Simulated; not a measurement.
# Si, Si63 defect cell: relaxing cell and atoms, single point and relaxing the atoms, part 2 of 3

The task, for Si, Si63 defect cell: 4 runs in a chain (relaxing cell and atoms, single point and relaxing the atoms).

DFT LDA, scalar-relativistic, plane waves, PAW. Earlier steps stand in the parts before.

### Step 3. Single point

It takes the final geometry of step 2: a supercell is built.

input.yaml

```yaml
crystal:
  lattice:
    - [10.8039113822, 0.0, 0.0]
    - [0.0, 10.8039113822, 0.0]
    - [0.0, 0.0, 10.8039113822]
  atoms:
    - { symbol: Si, position: [0.5, 0.0, 0.0] }
    - { symbol: Si, position: [0.75, 0.25, 0.0] }
    - { symbol: Si, position: [0.75, 0.0, 0.25] }
    - { symbol: Si, position: [0.0, 0.0, 0.0] }
    - { symbol: Si, position: [0.25, 0.25, 0.0] }
    - { symbol: Si, position: [0.5, 0.5, 0.0] }
    - { symbol: Si, position: [0.75, 0.75, 0.0] }
    - { symbol: Si, position: [0.25, 0.0, 0.25] }
    - { symbol: Si, position: [0.5, 0.25, 0.25] }
    - { symbol: Si, position: [0.75, 0.5, 0.25] }
    - { symbol: Si, position: [0.5, 0.0, 0.5] }
    - { symbol: Si, position: [0.75, 0.25, 0.5] }
    - { symbol: Si, position: [0.75, 0.0, 0.75] }
    - { symbol: Si, position: [0.0, 0.5, 0.0] }
    - { symbol: Si, position: [0.25, 0.75, 0.0] }
    - { symbol: Si, position: [0.0, 0.25, 0.25] }
    - { symbol: Si, position: [0.25, 0.5, 0.25] }
    - { symbol: Si, position: [0.5, 0.75, 0.25] }
    - { symbol: Si, position: [0.0, 0.0, 0.5] }
    - { symbol: Si, position: [0.25, 0.25, 0.5] }
    - { symbol: Si, position: [0.5, 0.5, 0.5] }
    - { symbol: Si, position: [0.75, 0.75, 0.5] }
    - { symbol: Si, position: [0.25, 0.0, 0.75] }
    - { symbol: Si, position: [0.5, 0.25, 0.75] }
    - { symbol: Si, position: [0.75, 0.5, 0.75] }
    - { symbol: Si, position: [0.0, 0.75, 0.25] }
    - { symbol: Si, position: [0.0, 0.5, 0.5] }
    - { symbol: Si, position: [0.25, 0.75, 0.5] }
    - { symbol: Si, position: [0.0, 0.25, 0.75] }
    - { symbol: Si, position: [0.25, 0.5, 0.75] }
    - { symbol: Si, position: [0.5, 0.75, 0.75] }
    - { symbol: Si, position: [0.0, 0.75, 0.75] }
    - { symbol: Si, position: [0.625, 0.125, 0.125] }
    - { symbol: Si, position: [0.875, 0.375, 0.125] }
    - { symbol: Si, position: [0.875, 0.125, 0.375] }
    - { symbol: Si, position: [0.125, 0.125, 0.125] }
    - { symbol: Si, position: [0.375, 0.375, 0.125] }
    - { symbol: Si, position: [0.625, 0.625, 0.125] }
    - { symbol: Si, position: [0.875, 0.875, 0.125] }
    - { symbol: Si, position: [0.375, 0.125, 0.375] }
    - { symbol: Si, position: [0.625, 0.375, 0.375] }
    - { symbol: Si, position: [0.875, 0.625, 0.375] }
    - { symbol: Si, position: [0.625, 0.125, 0.625] }
    - { symbol: Si, position: [0.875, 0.375, 0.625] }
    - { symbol: Si, position: [0.875, 0.125, 0.875] }
    - { symbol: Si, position: [0.125, 0.625, 0.125] }
    - { symbol: Si, position: [0.375, 0.875, 0.125] }
    - { symbol: Si, position: [0.125, 0.375, 0.375] }
    - { symbol: Si, position: [0.375, 0.625, 0.375] }
    - { symbol: Si, position: [0.625, 0.875, 0.375] }
    - { symbol: Si, position: [0.125, 0.125, 0.625] }
    - { symbol: Si, position: [0.375, 0.375, 0.625] }
    - { symbol: Si, position: [0.625, 0.625, 0.625] }
    - { symbol: Si, position: [0.875, 0.875, 0.625] }
    - { symbol: Si, position: [0.375, 0.125, 0.875] }
    - { symbol: Si, position: [0.625, 0.375, 0.875] }
    - { symbol: Si, position: [0.875, 0.625, 0.875] }
    - { symbol: Si, position: [0.125, 0.875, 0.375] }
    - { symbol: Si, position: [0.125, 0.625, 0.625] }
    - { symbol: Si, position: [0.375, 0.875, 0.625] }
    - { symbol: Si, position: [0.125, 0.375, 0.875] }
    - { symbol: Si, position: [0.375, 0.625, 0.875] }
    - { symbol: Si, position: [0.625, 0.875, 0.875] }
    - { symbol: Si, position: [0.125, 0.875, 0.875] }
scf:
  occupations: { method: gaussian, width: 0.01 }
output:
  forces: true
  stress: true
  eigenvalues: true
hamiltonian:
  xc: lda
kpoints:
  mp_grid: { grid: [3, 3, 3] }
```

Launch:

```bash
dft run input.yaml --threads 4 --pin off --max-ram 14336MiB --backend cpu --events-out ev --progress --plain --runs-dir out
```

Output, cut to the lines that bear on the results:

```text
Warning: RAYON_NUM_THREADS=4 ignored (pool sized by the plan → 4); use --threads N
[...]
Pseudopotentials: kind: paw
Pseudopotential: Si, paw, valence charge 4, recommended cutoff 420 eV (normal), Si.paw
Functional definition: SPW92
[...]
Crystal: 64 atoms, lattice volume = 1261.081 Å³
Basis set: ecut = 420 eV, 24573 PW (Γ)
Bands: 192, of which v1, the nominal top of the filled ones, is band 128 counted from 1 (127 counted from 0)
Symmetry: 1536 space group operations
[...]
  atom   4  Si    -0.00000000    -0.00000000     0.00000000
  atom   5  Si    -0.00000000    -0.00000000    -0.00000000
  atom   6  Si    -0.00000000    -0.00000000     0.00000000
  atom   7  Si    -0.00000000     0.00000000     0.00000000
  atom   8  Si     0.00000000    -0.00000000    -0.00000000
[...]
--- Stress (GPa, compression-positive) ---
        0.003637      -0.000000      -0.000000
        0.000000       0.003637      -0.000000
       -0.000000       0.000000       0.003637
  P = ⅓ Tr σ = 0.0036 GPa (0.036 kbar)
--- Band table (eV) ---
[...]
```

It took 16 s on 4 threads of Arm Neoverse V2, shared host; peak memory 5 GiB.

### Step 4. Relaxing the atoms: Si63 defect cell

It takes the final geometry of step 3: 1 atom is removed; 4 atoms are moved.

Edit input.yaml of step 3 so:

```diff
@@ -6,3 +6,2 @@
   atoms:
-    - { symbol: Si, position: [0.5, 0.0, 0.0] }
     - { symbol: Si, position: [0.75, 0.25, 0.0] }
@@ -38,3 +37,3 @@
     - { symbol: Si, position: [0.0, 0.75, 0.75] }
-    - { symbol: Si, position: [0.625, 0.125, 0.125] }
+    - { symbol: Si, position: [0.6099221273, 0.1099221273, 0.1219844255] }
     - { symbol: Si, position: [0.875, 0.375, 0.125] }
@@ -52,3 +51,3 @@
     - { symbol: Si, position: [0.125, 0.625, 0.125] }
-    - { symbol: Si, position: [0.375, 0.875, 0.125] }
+    - { symbol: Si, position: [0.3900778727, 0.8900778727, 0.1219844255] }
     - { symbol: Si, position: [0.125, 0.375, 0.375] }
@@ -60,3 +59,3 @@
     - { symbol: Si, position: [0.875, 0.875, 0.625] }
-    - { symbol: Si, position: [0.375, 0.125, 0.875] }
+    - { symbol: Si, position: [0.3900778727, 0.1099221273, 0.8780155745] }
     - { symbol: Si, position: [0.625, 0.375, 0.875] }
@@ -68,3 +67,3 @@
     - { symbol: Si, position: [0.375, 0.625, 0.875] }
-    - { symbol: Si, position: [0.625, 0.875, 0.875] }
+    - { symbol: Si, position: [0.6099221273, 0.8900778727, 0.8780155745] }
     - { symbol: Si, position: [0.125, 0.875, 0.875] }
@@ -74,3 +73,3 @@
   forces: true
-  stress: true
+  stress: false
   eigenvalues: true
@@ -80 +79,4 @@
   mp_grid: { grid: [3, 3, 3] }
+relax:
+  f_tol: 0.015
+  adjacent_minimum: "off"
```

Launch:

```bash
dft run input.yaml --threads 4 --pin off --max-ram 14336MiB --backend cpu --events-out ev --progress --plain --runs-dir out
```

Output:

```text
Warning: RAYON_NUM_THREADS=4 ignored (pool sized by the plan → 4); use --threads N
[... 6 set-up lines as earlier in the session ...]
Crystal: 63 atoms, lattice volume = 1261.081 Å³
Basis set: ecut = 420 eV, 24573 PW (Γ)
Bands: 189, of which v1, the nominal top of the filled ones, is band 126 counted from 1 (125 counted from 0)
Symmetry: 8 space group operations
Space group: P-42m (ITA 111), of the structure as read, at distance tolerance 1.1e-4 Å
k-points: 6 of 27 (time reversal used)
[... 7 set-up lines as earlier in the session ...]
SCF iter   1: F=—  HF=-38340.951746 eV  |F-HF|=—  |Δ(HF+E_count)|=         —  Δρ=4.53e-3  dr2=3.21e-1  ethr=1.77e-3  ⟨swp⟩=6.0  Hψ=5257  notcnv=0  defer=235
preconditioner: auto → Resta (q_TF=auto, 2.086 Å⁻¹)  ε∞=5.6  [insulator: Δε(μ)=0.018 eV  Ē_g=7.767 eV  σ=0.010 eV  W_gap=0.70  n_scr=178 (ndim 8)  ℏωp=16.6 eV  f_vac=0.000  D(μ)=16.44/eV (n_scr^D=80)  ε∞_Penn≈5.6]
SCF iter   2: F=—  HF=-38340.904692 eV  |F-HF|=—  |Δ(HF+E_count)|=   4.71e-2  Δρ=2.53e-3  dr2=8.21e-2  ethr=1.28e-4  ⟨swp⟩=1.8  Hψ=1322  notcnv=0  defer=315
SCF iter   3: F=—  HF=-38340.886713 eV  |F-HF|=—  |Δ(HF+E_count)|=   1.80e-2  Δρ=3.06e-4  dr2=1.48e-3  ethr=3.26e-5  ⟨swp⟩=3.7  Hψ=1432  notcnv=0  defer=337
SCF iter   4: F=—  HF=-38340.885778 eV  |F-HF|=—  |Δ(HF+E_count)|=   9.35e-4  Δρ=6.15e-5  dr2=7.59e-5  ethr=5.87e-7  ⟨swp⟩=2.7  Hψ=1567  notcnv=0  defer=337
iter 5 did not close the SCF: its close was put off for the readings that it lacked (scf_convergence_deferred on its scf_iter line)
SCF iter   5: F=-38340.885781 eV  HF=-38340.885782 eV  |F-HF|=6.72e-7  |Δ(HF+E_count)|=   3.73e-6  Δρ=1.17e-5  dr2=2.85e-6  ethr=3.01e-8  ⟨swp⟩=2.8  Hψ=1538  notcnv=0  defer=337
SCF iter   6: F=-38340.885782 eV  HF=-38340.885782 eV  |F-HF|=7.23e-8  |Δ(HF+E_count)|=   1.42e-7  Δρ=1.88e-6  dr2=1.17e-7  ethr=1.13e-9  ⟨swp⟩=14.7  Hψ=7817  notcnv=0
SCF 1 converged in 6 iterations: F = -38340.885782 eV  dr2 = 1.17e-7
relax step   1: F+E_penalty+E_count = -38340.88578169 eV  Δ(F+E_penalty+E_count) = +0.000e0 eV  max|allowed force component| = 7.065e-1 eV/Å  Δτ_max = 0.0000 Å  (6 SCF iters, dr2 threshold 5.63e-6 eV, accepted)
[... 10 lines left out ...]
relax step   2: F+E_penalty+E_count = -38341.24009864 eV  Δ(F+E_penalty+E_count) = -3.543e-1 eV  max|allowed force component| = 1.246e-1 eV/Å  Δτ_max = 0.1051 Å  (5 SCF iters, dr2 threshold 3.12e-5 eV, accepted)
[... 8 lines left out ...]
relax step   3: F+E_penalty+E_count = -38341.26106262 eV  Δ(F+E_penalty+E_count) = -2.096e-2 eV  max|allowed force component| = 8.150e-2 eV/Å  Δτ_max = 0.1089 Å  (6 SCF iters, dr2 threshold 9.70e-7 eV, accepted)
[... 7 lines left out ...]
relax step   4: F+E_penalty+E_count = -38341.27337959 eV  Δ(F+E_penalty+E_count) = -1.232e-2 eV  max|allowed force component| = 1.181e-2 eV/Å  Δτ_max = 0.0471 Å  (5 SCF iters, dr2 threshold 4.15e-7 eV, accepted)
[... 6 lines left out ...]
relax step   5: F+E_penalty+E_count = -38341.27337973 eV  Δ(F+E_penalty+E_count) = -1.426e-7 eV  max|allowed force component| = 1.178e-2 eV/Å  Δτ_max = 0.0000 Å  (3 SCF iters, accepted)
SCF converged after 3 iterations
Free energy (F): -38341.273380 eV
Harris-Foulkes:  -38341.273380 eV  (|F-HF|=1.12e-8)
Internal energy: -38341.272420 eV  (E = F + TS)
E sigma→0 (E₀):  -38341.272900 eV
Entropy (-TS):   -0.000960 eV (-0.015 meV/atom)
Fermi energy:    6.217477 eV
--- Per-component energies (eV) ---
  E_band       = 246.905447
  E_kinetic    = 2546.031096
  E_local      = -1798.225900  (includes V_loc(G=0)·N_el)
  E_nonlocal   = 1705.174518
  E_hartree    = 470.990698
  E_xc         = -3451.956794
  E_vxc        = -2967.786357  (∫ρ·V_xc dr)
  E_paw        = -30625.924138  (= ΣΔE_a)
  E_vpaw       = -180.269861  (= ΣTr[D̂ρ^β])
  E_aug_tail   = 0.000356  (compensation charges beyond the density's cutoff)
  E_ewald      = -7192.675090
  E_core_change = 5.312836  (= ΣΔE_core)
  E_smearing   = -0.000960  (= −TS)
  E_closure    = 0.000000  (closes the sum)
  Σ components = -38341.273380   (vs F -38341.273380, Δ=0.00e0)
--- Forces (eV/Å), atoms counted from 1 ---
  atom   1  Si    -0.00129393    -0.00129393    -0.00481378
  atom   2  Si    -0.00313072    -0.00618125    -0.00051808
  atom   3  Si     0.00000000     0.00000000     0.00000000
  atom   4  Si     0.00129393    -0.00129393     0.00481378
  atom   5  Si    -0.00000000     0.00000000     0.00000000
  atom   6  Si    -0.00129393     0.00129393     0.00481378
  atom   7  Si     0.00313072     0.00618125    -0.00051808
  atom   8  Si    -0.00618125    -0.00313072    -0.00051808
  atom   9  Si     0.00069864     0.00522240    -0.00169870
  atom  10  Si    -0.00000000     0.00000000     0.00000000
  atom  11  Si     0.00030819     0.00030819     0.00408372
  atom  12  Si    -0.00313072     0.00618125     0.00051808
  atom  13  Si    -0.00000000     0.00000000     0.00000000
  atom  14  Si     0.00129393     0.00129393    -0.00481378
  atom  15  Si     0.00522240     0.00069864    -0.00169870
  atom  16  Si    -0.00069864    -0.00522240    -0.00169870
  atom  17  Si     0.00618125     0.00313072    -0.00051808
  atom  18  Si    -0.00000000     0.00000000     0.00000000
  atom  19  Si    -0.00030819     0.00030819    -0.00408372
  atom  20  Si     0.00000000     0.00000000     0.00000000
  atom  21  Si     0.00030819    -0.00030819    -0.00408372
  atom  22  Si     0.00313072    -0.00618125     0.00051808
  atom  23  Si     0.00618125    -0.00313072     0.00051808
  atom  24  Si     0.00069864    -0.00522240     0.00169870
  atom  25  Si    -0.00522240    -0.00069864    -0.00169870
  atom  26  Si    -0.00000000     0.00000000     0.00000000
  atom  27  Si    -0.00030819    -0.00030819     0.00408372
  atom  28  Si    -0.00522240     0.00069864     0.00169870
  atom  29  Si    -0.00069864     0.00522240     0.00169870
  atom  30  Si    -0.00618125     0.00313072     0.00051808
  atom  31  Si     0.00522240    -0.00069864     0.00169870
  atom  32  Si     0.00033199     0.00033199    -0.00972636
  atom  33  Si     0.00007207     0.00007207    -0.00764659
  atom  34  Si     0.00133656    -0.00683629     0.00028149
  atom  35  Si     0.00721733    -0.00978197    -0.00630640
  atom  36  Si     0.00978197    -0.00721733    -0.00630640
  atom  37  Si    -0.00978197     0.00721733    -0.00630640
  atom  38  Si    -0.00721733     0.00978197    -0.00630640
  atom  39  Si     0.00887706    -0.00887706    -0.00428702
  atom  40  Si    -0.00683629     0.00133656     0.00028149
  atom  41  Si    -0.01145448     0.01145448    -0.01178224
  atom  42  Si    -0.00887706    -0.00887706     0.00428702
  atom  43  Si    -0.01145448    -0.01145448     0.01178224
  atom  44  Si    -0.00721733    -0.00978197     0.00630640
  atom  45  Si    -0.00007207    -0.00007207    -0.00764659
  atom  46  Si    -0.00033199    -0.00033199    -0.00972636
  atom  47  Si     0.01145448    -0.01145448    -0.01178224
  atom  48  Si     0.00683629    -0.00133656     0.00028149
  atom  49  Si    -0.00887706     0.00887706    -0.00428702
  atom  50  Si    -0.00133656    -0.00683629    -0.00028149
  atom  51  Si     0.00683629     0.00133656    -0.00028149
  atom  52  Si    -0.00683629    -0.00133656    -0.00028149
  atom  53  Si     0.00133656     0.00683629    -0.00028149
  atom  54  Si    -0.00033199     0.00033199     0.00972636
  atom  55  Si    -0.00978197    -0.00721733     0.00630640
  atom  56  Si     0.00007207    -0.00007207     0.00764659
  atom  57  Si    -0.00133656     0.00683629     0.00028149
  atom  58  Si     0.01145448     0.01145448     0.01178224
  atom  59  Si     0.00887706     0.00887706     0.00428702
  atom  60  Si    -0.00007207     0.00007207     0.00764659
  atom  61  Si     0.00978197     0.00721733     0.00630640
  atom  62  Si     0.00033199    -0.00033199     0.00972636
  atom  63  Si     0.00721733     0.00978197     0.00630640
  max |Σ_I F_I| component: 1.39e-16 eV/Å
--- Band table (eV; the first three rows and the last of 6) ---
  k-point 0: bands = ["-5.9451", "-4.8717", "-4.8715", "-4.8713", "-4.8713", "-4.8705", "-4.7587", "-3.9322", "-3.9320", "-3.9320", "-3.8984", "-3.8968", "-3.8946", "-3.8943", "-3.8943", "-3.8638", "-3.8635", "-3.8635", "-3.7409", "-3.5848", "-3.5848", "-3.5837", "-3.0559", "-1.7912", "-1.7908", "-1.7748", "-1.7748", "-1.7745", "-1.7619", "-1.6444", "-1.6440", "-1.6440", "-1.5984", "-1.5972", "-1.5831", "-1.5826", "-1.5826", "-1.5106", "-1.5106", "-1.5098", "-1.0490", "-0.9441", "-0.9430", "-0.9430", "-0.3952", "0.5573", "0.5574", "0.5692", "0.5700", "0.5700", "0.5739", "0.5739", "0.5750", "0.6778", "0.6778", "0.6778", "1.6721", "2.1145", "2.1148", "2.1247", "2.1247", "2.1253", "2.1746", "2.1746", "2.1759", "2.1830", "2.1867", "2.1871", "2.1871", "2.2553", "2.2558", "2.2558", "2.2594", "2.2594", "2.2603", "2.2755", "2.2882", "2.2882", "2.4337", "2.4340", "2.4340", "2.5431", "2.5439", "2.7041", "2.7044", "2.7044", "3.1897", "3.1900", "3.1900", "3.3739", "3.3739", "3.3739", "3.8560", "4.1522", "4.1522", "4.1523", "4.1715", "4.1724", "4.1724", "4.1984", "4.1984", "4.2007", "4.3198", "4.3198", "4.3198", "4.7352", "4.7380", "4.7406", "4.7407", "4.7407", "4.7443", "4.7987", "4.7992", "4.7992", "4.8109", "4.8109", "4.8120", "4.8725", "4.8738", "4.8738", "4.9245", "4.9249", "5.7315", "5.7335", "5.7335", "6.5662", "6.5690", "6.5690", "6.6641", "6.6655", "6.7589", "6.7616", "6.7626", "6.7626", "7.1410", "7.1418", "7.1862", "7.1905", "7.1924", "7.1924", "7.5714", "7.5727", "7.5727", "7.7921", "8.4322", "8.4332", "8.4332", "8.4864", "8.4864", "8.4865", "8.4875", "8.4884", "8.5157", "8.5162", "8.5162", "8.6542", "8.7054", "8.7063", "8.7063", "9.1468", "9.1474", "9.1846", "9.1851", "9.1851", "9.2795", "9.3775", "9.3775", "9.3780", "9.4062", "9.4064", "9.4924", "9.4929", "9.4929", "9.5832", "10.2275", "10.2556", "10.2568", "10.2568", "10.3344", "10.3366", "10.3530", "10.3530", "10.3535", "10.4180", "10.4180", "10.4189", "10.8191", "10.8193", "10.8193"]
[... 3 lines left out ...]
--- Relaxed structure (5 steps of the walk, 5 accepted, 0 SCFs on fresh bases) ---
  F+E_penalty+E_count = -38341.27337973 eV   max|allowed force component| = 1.178e-2 eV/Å
  atoms:
    - { symbol: Si, position: [0.745551053476833, 0.245551053476833, 0.0008241226583485292] }
    - { symbol: Si, position: [0.74575836464891, 0.0006205012638334052, 0.24574109935485028] }
    - { symbol: Si, position: [1.784048814060764e-20, 1.0831724942511607e-20, 1.3125501989161122e-19] }
    - { symbol: Si, position: [0.25444894652316696, 0.245551053476833, -0.0008241226583485294] }
    - { symbol: Si, position: [0.5, 0.5, 1.3125501989161122e-19] }
    - { symbol: Si, position: [0.745551053476833, 0.7544489465231671, -0.0008241226583485297] }
    - { symbol: Si, position: [0.2542416353510902, -0.0006205012638334051, 0.24574109935485028] }
    - { symbol: Si, position: [0.5006205012638334, 0.24575836464890985, 0.24574109935485028] }
    - { symbol: Si, position: [0.7496223225068133, 0.499811702945248, 0.249615904075613] }
    - { symbol: Si, position: [0.5, 1.0831724942511607e-20, 0.5] }
    - { symbol: Si, position: [0.7496394841092361, 0.249639484109236, 0.4997482823075127] }
    - { symbol: Si, position: [0.74575836464891, -0.0006205012638334051, 0.7542589006451497] }
    - { symbol: Si, position: [1.7840488140607067e-20, 0.5, 1.3125501989161122e-19] }
    - { symbol: Si, position: [0.25444894652316696, 0.7544489465231671, 0.0008241226583485292] }
    - { symbol: Si, position: [-0.00018829705475203353, 0.2496223225068132, 0.249615904075613] }
    - { symbol: Si, position: [0.2503776774931868, 0.500188297054752, 0.249615904075613] }
    - { symbol: Si, position: [0.4993794987361666, 0.7542416353510901, 0.24574109935485028] }
    - { symbol: Si, position: [1.784048814060728e-20, 1.0831724942511607e-20, 0.5] }
    - { symbol: Si, position: [0.25036051589076397, 0.249639484109236, 0.5002517176924873] }
    - { symbol: Si, position: [0.5, 0.5, 0.5] }
    - { symbol: Si, position: [0.7496394841092361, 0.750360515890764, 0.5002517176924873] }
    - { symbol: Si, position: [0.2542416353510902, 0.0006205012638334051, 0.7542589006451497] }
    - { symbol: Si, position: [0.4993794987361666, 0.24575836464890985, 0.7542589006451497] }
    - { symbol: Si, position: [0.7496223225068133, 0.500188297054752, 0.750384095924387] }
    - { symbol: Si, position: [0.00018829705475203359, 0.7503776774931868, 0.249615904075613] }
    - { symbol: Si, position: [1.7840488140607317e-20, 0.5, 0.5] }
    - { symbol: Si, position: [0.25036051589076397, 0.750360515890764, 0.4997482823075127] }
    - { symbol: Si, position: [0.00018829705475203353, 0.2496223225068132, 0.750384095924387] }
    - { symbol: Si, position: [0.2503776774931868, 0.499811702945248, 0.750384095924387] }
    - { symbol: Si, position: [0.5006205012638334, 0.7542416353510901, 0.7542589006451497] }
    - { symbol: Si, position: [-0.0001882970547520336, 0.7503776774931868, 0.750384095924387] }
    - { symbol: Si, position: [0.6132431068990071, 0.11324310689900706, 0.11367925034873347] }
    - { symbol: Si, position: [0.87348881983802, 0.3734888198380199, 0.12494500124277926] }
    - { symbol: Si, position: [0.8735428687342505, 0.12493316748934861, 0.3735117429557459] }
    - { symbol: Si, position: [0.12573174755847674, 0.1248916226681334, 0.12477918325562608] }
    - { symbol: Si, position: [0.3751083773318666, 0.3742682524415233, 0.12477918325562608] }
    - { symbol: Si, position: [0.6248916226681334, 0.6257317475584767, 0.12477918325562608] }
    - { symbol: Si, position: [0.8742682524415232, 0.8751083773318666, 0.12477918325562608] }
    - { symbol: Si, position: [0.375109618367369, 0.12489038163263101, 0.3743254167902306] }
    - { symbol: Si, position: [0.6249331674893486, 0.37354286873425036, 0.3735117429557459] }
    - { symbol: Si, position: [0.8750377745140875, 0.6249622254859126, 0.3750507834251452] }
    - { symbol: Si, position: [0.624890381632631, 0.12489038163263101, 0.6256745832097694] }
    - { symbol: Si, position: [0.8750377745140875, 0.37503777451408743, 0.6249492165748548] }
    - { symbol: Si, position: [0.8742682524415232, 0.1248916226681334, 0.8752208167443739] }
    - { symbol: Si, position: [0.1265111801619801, 0.62651118016198, 0.12494500124277926] }
    - { symbol: Si, position: [0.38675689310099287, 0.8867568931009929, 0.11367925034873347] }
    - { symbol: Si, position: [0.12496222548591261, 0.37503777451408743, 0.3750507834251452] }
    - { symbol: Si, position: [0.37506683251065137, 0.6264571312657496, 0.3735117429557459] }
    - { symbol: Si, position: [0.624890381632631, 0.8751096183673689, 0.3743254167902306] }
    - { symbol: Si, position: [0.12645713126574967, 0.12493316748934861, 0.626488257044254] }
    - { symbol: Si, position: [0.37506683251065137, 0.37354286873425036, 0.626488257044254] }
    - { symbol: Si, position: [0.6249331674893486, 0.6264571312657496, 0.626488257044254] }
    - { symbol: Si, position: [0.8735428687342505, 0.8750668325106513, 0.626488257044254] }
    - { symbol: Si, position: [0.38675689310099287, 0.11324310689900706, 0.8863207496512666] }
    - { symbol: Si, position: [0.6248916226681334, 0.3742682524415233, 0.8752208167443739] }
    - { symbol: Si, position: [0.87348881983802, 0.62651118016198, 0.8750549987572208] }
    - { symbol: Si, position: [0.12645713126574967, 0.8750668325106513, 0.3735117429557459] }
    - { symbol: Si, position: [0.12496222548591261, 0.6249622254859126, 0.6249492165748548] }
    - { symbol: Si, position: [0.375109618367369, 0.8751096183673689, 0.6256745832097694] }
    - { symbol: Si, position: [0.1265111801619801, 0.3734888198380199, 0.8750549987572208] }
    - { symbol: Si, position: [0.3751083773318666, 0.6257317475584767, 0.8752208167443739] }
    - { symbol: Si, position: [0.6132431068990071, 0.8867568931009929, 0.8863207496512666] }
    - { symbol: Si, position: [0.12573174755847674, 0.8751083773318666, 0.8752208167443739] }
```

Run time: 5 min. Hardware: 4 threads of Arm Neoverse V2, shared host; peak memory 4.4 GiB.

The steps of the relaxation:

| step | energy from step 1 (eV/cell) | largest force component (eV/Å) |
| --- | --- | --- |
| 1 | 0.0000 | 0.7065 |
| 2 | -0.3543 | 0.1246 |
| 3 | -0.3753 | 0.0815 |
| 4 | -0.3876 | 0.0118 |
| 5 | -0.3876 | 0.0118 |

Step 1 is the start.

(Continued in part 3 of 3.)
